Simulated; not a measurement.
# ScCuSe2: the cost of one run

Method: reference: DFT, PBEsol, plane waves, PAW.

3 further runs of the same task are left out: 2 for a known fault of the program, 1 that didn't finish.

## (1) The structure to begin with

Symmetry: R-3m, No. 166, trigonal system. The conventional cell has a = 3.851 Å, b = 3.851 Å, c = 18.282 Å, α = 90.00°, β = 90.00°, γ = 120.00°. Cu (site symmetry -3m) has 6 Se at 2.67 Å as nearest neighbours. Around Sc (site symmetry -3m) lie 6 Se at 2.72 Å. Around Se (site symmetry 3m) lie 3 Cu at 2.67 Å and 3 Sc at 2.72 Å.

Structure file:

```
Cu Sc Se
1.0
     1.92546    1.11167    6.09396
    -1.92546    1.11167    6.09396
     0.00000   -2.22333    6.09396
Cu Sc Se
1 1 2
Direct
  0.00000 0.00000 0.00000
  0.50000 0.50000 0.50000
  0.25215 0.25215 0.25215
  0.74785 0.74785 0.74785
```

## (2) Baseline

input.yaml

```yaml
crystal:
  lattice:
    - [1.9254616977, 1.1116658294, 6.0939644862]
    - [-1.9254616977, 1.1116658294, 6.0939644862]
    - [0.0, -2.2233316589, 6.0939644862]
  atoms:
    - { symbol: Cu, position: [1.0, 0.0, 0.0] }
    - { symbol: Sc, position: [0.5, 0.5, 0.5] }
    - { symbol: Se, position: [0.2521463101, 0.2521463101, 0.2521463101] }
    - { symbol: Se, position: [0.7478536899, 0.7478536899, 0.7478536899] }
kpoints:
  mp_grid: { grid: [6, 6, 6] }
hamiltonian:
  xc: pbesol
scf:
  occupations: { method: fixed }
  n_extra_bands: 5
output:
  forces: true
  stress: true
  eigenvalues: true
```

The run is started by

```
dft run input.yaml --threads 4 --pin off --max-ram 3686MiB --backend cpu --events-out ev --progress --plain --runs-dir out
```

What time and memory should one allow on 4 threads of Arm Neoverse V1, shared host?

About 1.8 s, with a peak of 0.45 GiB.
